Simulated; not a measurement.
# NdH3: a trial structure relaxed, part 2 of 2

Aim: relax a trial structure of NdH3 and see where it ends.

DFT PBE, scalar-relativistic, plane waves, PAW; 4f electrons in the core of a trivalent norm-conserving potential.

### Step 4. Full relaxation

The end of the coarse run is made exact in the group found at a tolerance of 0.06 Å and reduced to its primitive cell.

input.yaml reads:

```yaml
crystal:
  lattice:
    - [4.4892655095, 0.0, 0.0]
    - [0.0, 4.4892655095, 0.0]
    - [0.0, 0.0, 4.4892655095]
  atoms:
    - { symbol: Nd, position: [0.0, 0.0, 0.0] }
    - { symbol: H, position: [0.5, 0.0, 0.0] }
    - { symbol: H, position: [0.0, 0.5, 0.0] }
    - { symbol: H, position: [0.0, 0.0, 0.5] }
basis:
  ecutwfc: 660
kpoints:
  mp_grid: { grid: [6, 6, 6] }
hamiltonian:
  xc: pbe
  pseudopotentials:
    kind: paw
    paw: { Nd: "pseudopotentials/pbe/nc/lanthanide_3plus/Nd.nc.paw" }
scf:
  occupations: { method: gaussian, width: 0.02 }
output:
  forces: true
  stress: true
  eigenvalues: true
  write_density: true
  write_potential: true
  elf: true
  volumetric_format: npy
relax:
  adjacent_minimum: "off"
  f_tol: 0.01
  max_steps: 80
  cell: { stress_tol: 0.05 }
```

Command:

```console
> dft run input.yaml --threads 1 --pin off --max-ram 2560MiB --backend cpu --events-out ev --progress --plain --runs-dir out
```

What it wrote:

```text
Warning: RAYON_NUM_THREADS=1 ignored (pool sized by the plan → 1); use --threads N
Nd: read from a norm-conserving record beside PAW files; such a site has no one-centre terms, and under a hybrid no exact exchange with its core (scaled_semilocal), whatever hamiltonian.pseudopotentials.frozen_core_exchange says
Engine: dft, x86_64-unknown-linux-gnu
Pseudopotentials: kind: paw
Pseudopotential: Nd, nc, valence charge 11, recommended cutoff 653.07327 eV (normal), <dir>
Pseudopotential: H, paw, valence charge 1, recommended cutoff 420 eV (normal), H.paw
Functional definition: PBE
  parameter kappa = 0.804
  parameter beta = 0.06672455060314922
  exchange = pbe_x(kappa = kappa, mu = beta*pi^2/3)
  correlation = pbe_c(beta = beta)
Crystal: 4 atoms, lattice volume = 90.474 Å³
Basis set: ecut = 660 eV, 3431 PW (Γ), exchange–correlation on 80×80×80 points (8 copies of the dense FFT grid, shifted against one another)
Bands: 11, of which v1, the nominal top of the filled ones, is band 7 counted from 1 (6 counted from 0)
Symmetry: 48 space group operations
Space group: Pm-3m (ITA 221), of the structure as read, at distance tolerance 4.5e-5 Å
k-points: 20 of 216
Non-local potential: Nd, projectors of the file, l = 0: 2, l = 1: 2, l = 2: 2, l = 3: 1
Non-local potential: H, projectors of the file, l = 0: 2, l = 1: 1
PAW form: soft (Blöchl's): semilocal exchange-correlation on the pseudo side does not see the compensation charge
PAW one-centre angular grid: H, 110 points (default); XC on 64 Gauss nodes
Initial density: superposition of atomic densities (chi_scale 0.1, normalization cell, long waves kept (reshape's long-wave potential 0.00 eV rms))
Initial wavefunctions: pseudopotential atomic-orbital guess
Functional: x = pbe(κ = 0.804, μ = 0.2195149727645171), c = pbe(β = 0.06672455060314922)
SCF iter   1: F=—  HF=-1089.279497 eV  |F-HF|=—  |Δ(HF+E_count)|=         —  Δρ=6.37e-2  dr2=4.10e0  ethr=3.10e-3  ⟨swp⟩=5.5  Hψ=1241  notcnv=0
preconditioner: auto → Resta (q_TF=auto, 1.999 Å⁻¹)  ε∞=3.2  [insulator: Δε(μ)=3.256 eV  Ē_g=6.417 eV  σ=0.020 eV  W_gap=1.00  n_scr=18 (ndim 8)  ℏωp=9.6 eV  f_vac=0.010  D(μ)=0.00/eV (n_scr^D=0)  ε∞_Penn≈3.2]
SCF iter   2: F=—  HF=-1088.147445 eV  |F-HF|=—  |Δ(HF+E_count)|=    1.13e0  Δρ=2.68e-2  dr2=8.82e-1  ethr=3.10e-3  ⟨swp⟩=2.9  Hψ=554  notcnv=0
SCF iter   3: F=—  HF=-1087.946694 eV  |F-HF|=—  |Δ(HF+E_count)|=   2.01e-1  Δρ=5.11e-3  dr2=2.68e-2  ethr=3.10e-3  ⟨swp⟩=2.0  Hψ=361  notcnv=0
SCF iter   4: F=—  HF=-1087.967173 eV  |F-HF|=—  |Δ(HF+E_count)|=   2.05e-2  Δρ=1.02e-3  dr2=1.64e-3  ethr=1.91e-4  ⟨swp⟩=2.6  Hψ=380  notcnv=0
SCF iter   5: F=—  HF=-1087.969824 eV  |F-HF|=—  |Δ(HF+E_count)|=   2.65e-3  Δρ=3.13e-4  dr2=1.08e-4  ethr=1.17e-5  ⟨swp⟩=3.3  Hψ=442  notcnv=0
SCF iter   6: F=—  HF=-1087.970181 eV  |F-HF|=—  |Δ(HF+E_count)|=   3.57e-4  Δρ=4.80e-5  dr2=2.51e-6  ethr=7.73e-7  ⟨swp⟩=3.0  Hψ=384  notcnv=0
SCF iter   7: F=—  HF=-1087.970202 eV  |F-HF|=—  |Δ(HF+E_count)|=   2.05e-5  Δρ=9.37e-6  dr2=8.98e-8  ethr=7.14e-10  ⟨swp⟩=9.8  Hψ=1864  notcnv=0
SCF iter   8: F=-1087.970203 eV  HF=-1087.970203 eV  |F-HF|=2.24e-8  |Δ(HF+E_count)|=   1.59e-6  Δρ=1.58e-6  dr2=2.04e-9  ethr=6.42e-10  ⟨swp⟩=7.5  Hψ=1562  notcnv=0
SCF 1 converged in 8 iterations: F = -1087.970203 eV  dr2 = 2.04e-9
relax step   1: F+E_penalty+E_count = -1087.97020325 eV  Δ(F+E_penalty+E_count) = +0.000e0 eV  max|allowed force component| = 7.457e-31 eV/Å  Δτ_max = 0.0000 Å  P = +0.252 GPa  Ω = 90.474 Å³  (8 SCF iters, dr2 threshold 1.00e-7 eV, accepted)
Crystal: 4 atoms, lattice volume = 91.657 Å³
Basis set: ecut = 660 eV, 3575 PW (Γ), exchange–correlation on 80×80×80 points (8 copies of the dense FFT grid, shifted against one another)
Initial density: handed on by an earlier stage of this run
Initial wavefunctions: those handed on with the density
iter 1 solved again at ethr=7.07e-6 eV; its pass at ethr=3.10e-3 eV (dr2=9.90e-4 eV) is discarded
SCF iter   1: F=—  HF=-1087.970787 eV  |F-HF|=—  |Δ(HF+E_count)|=         —  Δρ=9.01e-4  dr2=9.77e-4  ethr=7.07e-6  ⟨swp⟩=2.5  Hψ=1728  notcnv=0
preconditioner: auto → Resta (q_TF=auto, 1.995 Å⁻¹)  ε∞=4.2  [insulator: Δε(μ)=2.051 eV  Ē_g=5.302 eV  σ=0.020 eV  W_gap=1.00  n_scr=18 (ndim 8)  ℏωp=9.5 eV  f_vac=0.170  D(μ)=0.00/eV (n_scr^D=0)  ε∞_Penn≈4.2]
SCF iter   2: F=—  HF=-1087.970578 eV  |F-HF|=—  |Δ(HF+E_count)|=   2.09e-4  Δρ=4.38e-4  dr2=3.13e-4  ethr=6.98e-6  ⟨swp⟩=1.0  Hψ=220  notcnv=0
SCF iter   3: F=—  HF=-1087.970531 eV  |F-HF|=—  |Δ(HF+E_count)|=   4.69e-5  Δρ=9.89e-5  dr2=1.69e-5  ethr=2.23e-6  ⟨swp⟩=2.0  Hψ=279  notcnv=0
SCF iter   4: F=—  HF=-1087.970545 eV  |F-HF|=—  |Δ(HF+E_count)|=   1.42e-5  Δρ=4.07e-5  dr2=1.41e-6  ethr=1.21e-7  ⟨swp⟩=2.1  Hψ=309  notcnv=0
SCF iter   5: F=—  HF=-1087.970546 eV  |F-HF|=—  |Δ(HF+E_count)|=   1.54e-6  Δρ=1.47e-5  dr2=1.77e-7  ethr=1.01e-8  ⟨swp⟩=2.0  Hψ=280  notcnv=0
SCF iter   6: F=-1087.970547 eV  HF=-1087.970547 eV  |F-HF|=1.90e-8  |Δ(HF+E_count)|=   2.54e-7  Δρ=2.34e-6  dr2=5.34e-9  ethr=1.13e-9  ⟨swp⟩=10.8  Hψ=1626  notcnv=0
SCF 2 converged in 6 iterations: F = -1087.970547 eV  dr2 = 5.34e-9
relax step   2: F+E_penalty+E_count = -1087.97054661 eV  Δ(F+E_penalty+E_count) = -3.434e-4 eV  max|allowed force component| = 2.059e-31 eV/Å  Δτ_max = 0.0000 Å  P = -0.151 GPa  Ω = 91.657 Å³  energy of the carried Pulay correction = -1.469e-5 eV  (6 SCF iters, dr2 threshold 1.58e-7 eV, accepted)
Crystal: 4 atoms, lattice volume = 91.211 Å³
iter 1 solved again at ethr=1.22e-6 eV; its pass at ethr=3.10e-3 eV (dr2=1.71e-4 eV) is discarded
SCF iter   1: F=—  HF=-1087.970798 eV  |F-HF|=—  |Δ(HF+E_count)|=         —  Δρ=3.39e-4  dr2=1.37e-4  ethr=1.22e-6  ⟨swp⟩=2.1  Hψ=1676  notcnv=0
preconditioner: auto → Resta (q_TF=auto, 1.996 Å⁻¹)  ε∞=4.2  [insulator: Δε(μ)=2.057 eV  Ē_g=5.327 eV  σ=0.020 eV  W_gap=1.00  n_scr=18 (ndim 8)  ℏωp=9.5 eV  f_vac=0.153  D(μ)=0.00/eV (n_scr^D=0)  ε∞_Penn≈4.2]
SCF iter   2: F=—  HF=-1087.970768 eV  |F-HF|=—  |Δ(HF+E_count)|=   2.91e-5  Δρ=1.73e-4  dr2=4.63e-5  ethr=9.78e-7  ⟨swp⟩=1.0  Hψ=220  notcnv=0
SCF iter   3: F=—  HF=-1087.970763 eV  |F-HF|=—  |Δ(HF+E_count)|=   5.87e-6  Δρ=5.23e-5  dr2=2.73e-6  ethr=3.31e-7  ⟨swp⟩=2.0  Hψ=280  notcnv=0
SCF iter   4: F=—  HF=-1087.970766 eV  |F-HF|=—  |Δ(HF+E_count)|=   2.93e-6  Δρ=4.83e-5  dr2=1.87e-6  ethr=1.95e-8  ⟨swp⟩=2.1  Hψ=347  notcnv=0
SCF iter   5: F=—  HF=-1087.970765 eV  |F-HF|=—  |Δ(HF+E_count)|=   4.87e-7  Δρ=1.99e-5  dr2=3.23e-7  ethr=1.33e-8  ⟨swp⟩=2.2  Hψ=271  notcnv=0
SCF iter   6: F=-1087.970765 eV  HF=-1087.970765 eV  |F-HF|=8.36e-9  |Δ(HF+E_count)|=   2.83e-8  Δρ=1.77e-6  dr2=3.49e-9  ethr=4.05e-10  ⟨swp⟩=7.2  Hψ=1388  notcnv=0
SCF 3 converged in 6 iterations: F = -1087.970765 eV  dr2 = 3.49e-9
relax step   3: F+E_penalty+E_count = -1087.97076507 eV  Δ(F+E_penalty+E_count) = -2.185e-4 eV  max|allowed force component| = 1.691e-31 eV/Å  Δτ_max = 0.0000 Å  P = -0.002 GPa  Ω = 91.211 Å³  energy of the carried Pulay correction = -9.164e-6 eV  (6 SCF iters, dr2 threshold 5.68e-8 eV, accepted)
Initial wavefunctions: pseudopotential atomic-orbital guess (no wavefunctions were taken with the density)
iter 1 solved again at ethr=2.37e-8 eV; its pass at ethr=3.10e-3 eV (dr2=3.31e-6 eV) is discarded
SCF iter   1: F=—  HF=-1087.970750 eV  |F-HF|=—  |Δ(HF+E_count)|=         —  Δρ=9.90e-6  dr2=4.47e-9  ethr=2.37e-8  ⟨swp⟩=4.7  Hψ=2109  notcnv=0
preconditioner: auto → Resta (q_TF=auto, 1.996 Å⁻¹)  ε∞=4.2  [insulator: Δε(μ)=2.052 eV  Ē_g=5.324 eV  σ=0.020 eV  W_gap=1.00  n_scr=18 (ndim 8)  ℏωp=9.5 eV  f_vac=0.157  D(μ)=0.00/eV (n_scr^D=0)  ε∞_Penn≈4.2]
SCF iter   2: F=—  HF=-1087.970767 eV  |F-HF|=—  |Δ(HF+E_count)|=   1.74e-5  Δρ=4.97e-6  dr2=1.38e-9  ethr=3.20e-11  ⟨swp⟩=2.5  Hψ=400  notcnv=0
SCF iter   3: F=—  HF=-1087.970774 eV  |F-HF|=—  |Δ(HF+E_count)|=   6.16e-6  Δρ=2.51e-7  dr2=9.45e-11  ethr=9.89e-12  ⟨swp⟩=2.4  Hψ=311  notcnv=0
SCF iter   4: F=-1087.970774 eV  HF=-1087.970774 eV  |F-HF|=4.12e-10  |Δ(HF+E_count)|=  5.33e-10  Δρ=9.57e-8  dr2=1.31e-11  ethr=1.00e-12  ⟨swp⟩=7.3  Hψ=1128  notcnv=0
SCF 4 converged in 4 iterations: F = -1087.970774 eV  dr2 = 1.31e-11
relax step   4: F+E_penalty+E_count = -1087.97077351 eV  Δ(F+E_penalty+E_count) = -8.435e-6 eV  max|allowed force component| = 1.150e-31 eV/Å  Δτ_max = 0.0000 Å  P = -0.002 GPa  Ω = 91.211 Å³  stress off target by 1.74e-3 GPa  SCF on the basis re-selected at this cell (its energy is not comparable with the rows above)  (4 SCF iters)
basis re-selected at this cell: Δ(F+E_penalty+E_count) = -8.435e-6 eV, ΔP = -0.000 GPa vs the last step (what re-selecting the basis moved, of the pressure what is left beyond the Pulay correction that the steps carried, after the strain that the cell walked since its last selection, with what the two solves' SCF thresholds leave and, on support functions, any second-order correction that the steps lacked; it is no measure of the basis error at this ecutwfc). This SCF's stress stands 1.74e-3 GPa from its target on what of the cell is left free (relax.cell.stress_tol is 5.00e-2 GPa) and its largest allowed force component is 1.15e-31 eV/Å (relax.f_tol is 1.00e-2 eV/Å): within both
SCF converged after 4 iterations
Free energy (F): -1087.970774 eV
Harris-Foulkes:  -1087.970774 eV  (|F-HF|=4.12e-10)
Internal energy: -1087.970774 eV  (E = F + TS)
E sigma→0 (E₀):  -1087.970774 eV
Fermi energy:    1.816312 eV
--- Per-component energies (eV) ---
  E_band       = -179.877478
  E_kinetic    = 276.855536
  E_local      = -824.154837  (includes V_loc(G=0)·N_el)
  E_nonlocal   = 56.909692
  E_hartree    = 262.318795
  E_xc         = -279.883520
  E_vxc        = -212.180587  (∫ρ·V_xc dr)
  E_paw        = -1.569705  (= ΣΔE_a)
  E_vpaw       = -1.944824  (= ΣTr[D̂ρ^β])
  E_aug_tail   = -0.000009  (compensation charges beyond the density's cutoff)
  E_ewald      = -578.446726
  E_smearing   = -0.000000  (= −TS)
  E_closure    = -0.000000  (closes the sum)
  Σ components = -1087.970774   (vs F -1087.970774, Δ=0.00e0)
--- Forces (eV/Å), atoms counted from 1 ---
  atom   1  Nd    -0.00000000     0.00000000    -0.00000000
  atom   2  H     -0.00000000     0.00000000     0.00000000
  atom   3  H      0.00000000    -0.00000000    -0.00000000
  atom   4  H      0.00000000    -0.00000000     0.00000000
  max |Σ_I F_I| component: 1.29e-31 eV/Å
--- Stress (GPa, compression-positive) ---
       -0.001740       0.000000       0.000000
        0.000000      -0.001740       0.000000
        0.000000       0.000000      -0.001740
  P = ⅓ Tr σ = -0.0017 GPa (-0.017 kbar)
--- Band table (eV; the first three rows and the last of 20) ---
  k-point 0: bands = ["-36.2552", "-17.2421", "-17.2421", "-17.2421", "-2.3158", "-1.3324", "-1.3324", "5.3665", "5.3665", "5.3665", "8.4228"]
  k-point 1: bands = ["-36.2542", "-17.2752", "-17.2407", "-17.2407", "-2.1490", "-1.3120", "-1.0753", "5.0713", "5.0713", "5.3850", "7.1519"]
  k-point 2: bands = ["-36.2523", "-17.3403", "-17.2380", "-17.2380", "-1.9098", "-1.2704", "-0.2871", "4.6210", "4.6210", "5.4226", "6.0634"]
  k-point 19: bands = ["-36.2437", "-17.3590", "-17.3590", "-17.3590", "0.7903", "0.7903", "0.7903", "3.1898", "3.1898", "3.1898", "5.3120"]
--- Relaxed structure (3 steps of the walk, 3 accepted, 1 SCFs on fresh bases) ---
  F+E_penalty+E_count = -1087.97077351 eV   max|allowed force component| = 1.150e-31 eV/Å   (the final SCF, on the basis selected at the relaxed cell)
  cell:  # Å, volume = 91.2108 Å³
    - [4.501412019561375, 6.620384183831123e-35, 0.0]
    - [6.620384183831123e-35, 4.501412019561375, 0.0]
    - [0.0, 0.0, 4.501412019561375]
  atoms:
    - { symbol: Nd, position: [-1.798487440575941e-47, -1.696877980656397e-47, 2.8450648777472513e-48] }
    - { symbol: H, position: [0.5, -8.43524542505097e-48, -1.2193135190345362e-48] }
    - { symbol: H, position: [1.5221395023975054e-48, 0.5, -1.6257513587127154e-48] }
    - { symbol: H, position: [-1.0668993291552193e-47, 2.286212848189755e-47, 0.5] }
```

It took 23 s on 1 thread of Intel Xeon at 2.50GHz (Skylake/Cascade Lake), shared host; peak memory 0.38 GiB.

The steps of the relaxation:

| step | E - E(step 1) (eV/cell) | largest force component (eV/Å) | pressure (GPa) | volume (Å³) |
| --- | --- | --- | --- | --- |
| 1 | 0.0000 | 0.0000 | 0.25 | 90.47 |
| 2 | -0.0003 | 0.0000 | -0.15 | 91.66 |
| 3 | -0.0006 | 0.0000 | 0.00 | 91.21 |
| 4 | -0.0006 | 0.0000 | 0.00 | 91.21 |

Step 1 is the start. Step 4 repeats the geometry before it on a plane-wave basis chosen anew for that cell, so its energy need not be comparable with the rows above.

|  | before | after | change |
| --- | --- | --- | --- |
| a (Å) | 4.489 | 4.501 | +0.3 % |
| b (Å) | 4.489 | 4.501 | +0.3 % |
| c (Å) | 4.489 | 4.501 | +0.3 % |
| volume (Å³/atom) | 22.62 | 22.80 | +0.8 % |
| shortest distance (Å) | 2.245 | 2.251 | +0.3 % |
| space group (0.01 Å) | Pm-3m | Pm-3m | same |

Forces and stress were held to the start's 48 operations: a distortion of lower symmetry was not tested.

Density in a lattice plane of the grid's cell (edges 4.50 and 4.50 Å, at 0.000 of the third edge), which holds Nd and H.

Values in e/Å³, 12 rows by 12 columns:
```
1.31 2.02 1.38 0.38 0.25 0.47 0.71 0.47 0.25 0.38 1.38 2.02
1.80 1.38 0.54 0.16 0.12 0.17 0.21 0.17 0.12 0.16 0.54 1.38
0.53 0.38 0.16 0.06 0.05 0.06 0.06 0.06 0.05 0.06 0.16 0.38
0.34 0.25 0.12 0.05 0.03 0.02 0.02 0.02 0.03 0.05 0.12 0.25
0.82 0.47 0.17 0.06 0.02 0.01 0.01 0.01 0.02 0.06 0.17 0.47
1.78 0.71 0.21 0.06 0.02 0.01 0.01 0.01 0.02 0.06 0.21 0.71
0.82 0.47 0.17 0.06 0.02 0.01 0.01 0.01 0.02 0.06 0.17 0.47
0.34 0.25 0.12 0.05 0.03 0.02 0.02 0.02 0.03 0.05 0.12 0.25
0.53 0.38 0.16 0.06 0.05 0.06 0.06 0.06 0.05 0.06 0.16 0.38
1.80 1.38 0.54 0.16 0.12 0.17 0.21 0.17 0.12 0.16 0.54 1.38
1.31 2.02 1.38 0.38 0.25 0.47 0.71 0.47 0.25 0.38 1.38 2.02
0.22 1.31 1.80 0.53 0.34 0.82 1.78 0.82 0.34 0.53 1.80 1.31
```
Columns run along the first of these edges and rows up along the second, over one cell in 12 and 12 even steps from the bottom left corner. Atoms in the plane (fractional): Nd at (1.00, 0.00), H at (0.50, 1.00), H at (1.00, 0.50).

ELF in the same plane.

Ten even steps from ' ' (0.01) to '@' (1.00):
```
  ..++%%%%##==::++%%@@@@@@@@@@%%++::==##%%%%++..
++**%%%%%%**--::++%%@@@@@@@@@@%%++::--**%%%%%%**
%%%%%%%%**--....==##@@@@@@@@@@##==....--**%%%%%%
%%####++--..    ::**%%@@@@@@%%**::    ..--++####
====--::..      ..--**%%%%%%**--..      ..::--==
--::::....          ::======::          ....::::
######**++--..          ..          ..--++**####
@@@@@@@@@@##++::                  ::++##@@@@@@@@
@@@@@@@@@@@@%%==..              ..==%%@@@@@@@@@@
@@@@@@@@@@@@%%++::              ::++%%@@@@@@@@@@
@@@@@@@@@@@@%%==..              ..==%%@@@@@@@@@@
@@@@@@@@@@##++::                  ::++##@@@@@@@@
######**++--..          ..          ..--++**####
--::::....          ::======::          ....::::
====--::..      ..--**%%%%%%**--..      ..::--==
%%####++--..    ::**%%@@@@@@%%**::    ..--++####
%%%%%%%%**--....==##@@@@@@@@@@##==....--**%%%%%%
++**%%%%%%**--::++%%@@@@@@@@@@%%++::--**%%%%%%**
  ..++%%%%##==::++%%@@@@@@@@@@%%++::==##%%%%++..
    ==%%%%##==--++%%@@@@@@@@@@%%++--==##%%%%==  
```
Columns run along the first of these edges and rows up along the second, over one cell in 24 and 20 even steps from the bottom left corner. Atoms in the plane (fractional): Nd at (1.00, 0.00), H at (0.50, 1.00), H at (1.00, 0.50).

Both are smooth fields of the valence electrons: close to the nuclei they are not physical.

Outside the cores ELF peaks at 1.00 at H.

### Step 5. Outcome

This closing draws on all 2 parts. Changes of volume or cell count from the first structure of part 1.

| quantity | value |
| --- | --- |
| symmetry at the end (tolerance 0.02 Å) | space group Pm-3m (No. 221) |
| conventional cell | a = 4.501 Å, b = 4.501 Å, c = 4.501 Å, α = 90.00°, β = 90.00°, γ = 90.00° |
| volume | 22.80 Å³/atom |
| energy over the elements (uncorrected; H, N, O, F and Cl as molecules) | -0.09 eV/atom |
| gap on the mesh | 2.05 eV |

What this shows: The space group Pm-3m (No. 221) is kept, and the volume per atom grows by 49.7 % from the first guess. It lies below the elements, which doesn't yet make it stable: competing phases were not computed in this session. No finished test with a distortion of lower symmetry is shown, so the end may be a saddle point. Spin-orbit coupling is left out, which matters for the bands of Nd. The lanthanide's 4f electrons sit in the core of its potential, so it is trivalent by construction and shows no f bands or moments.
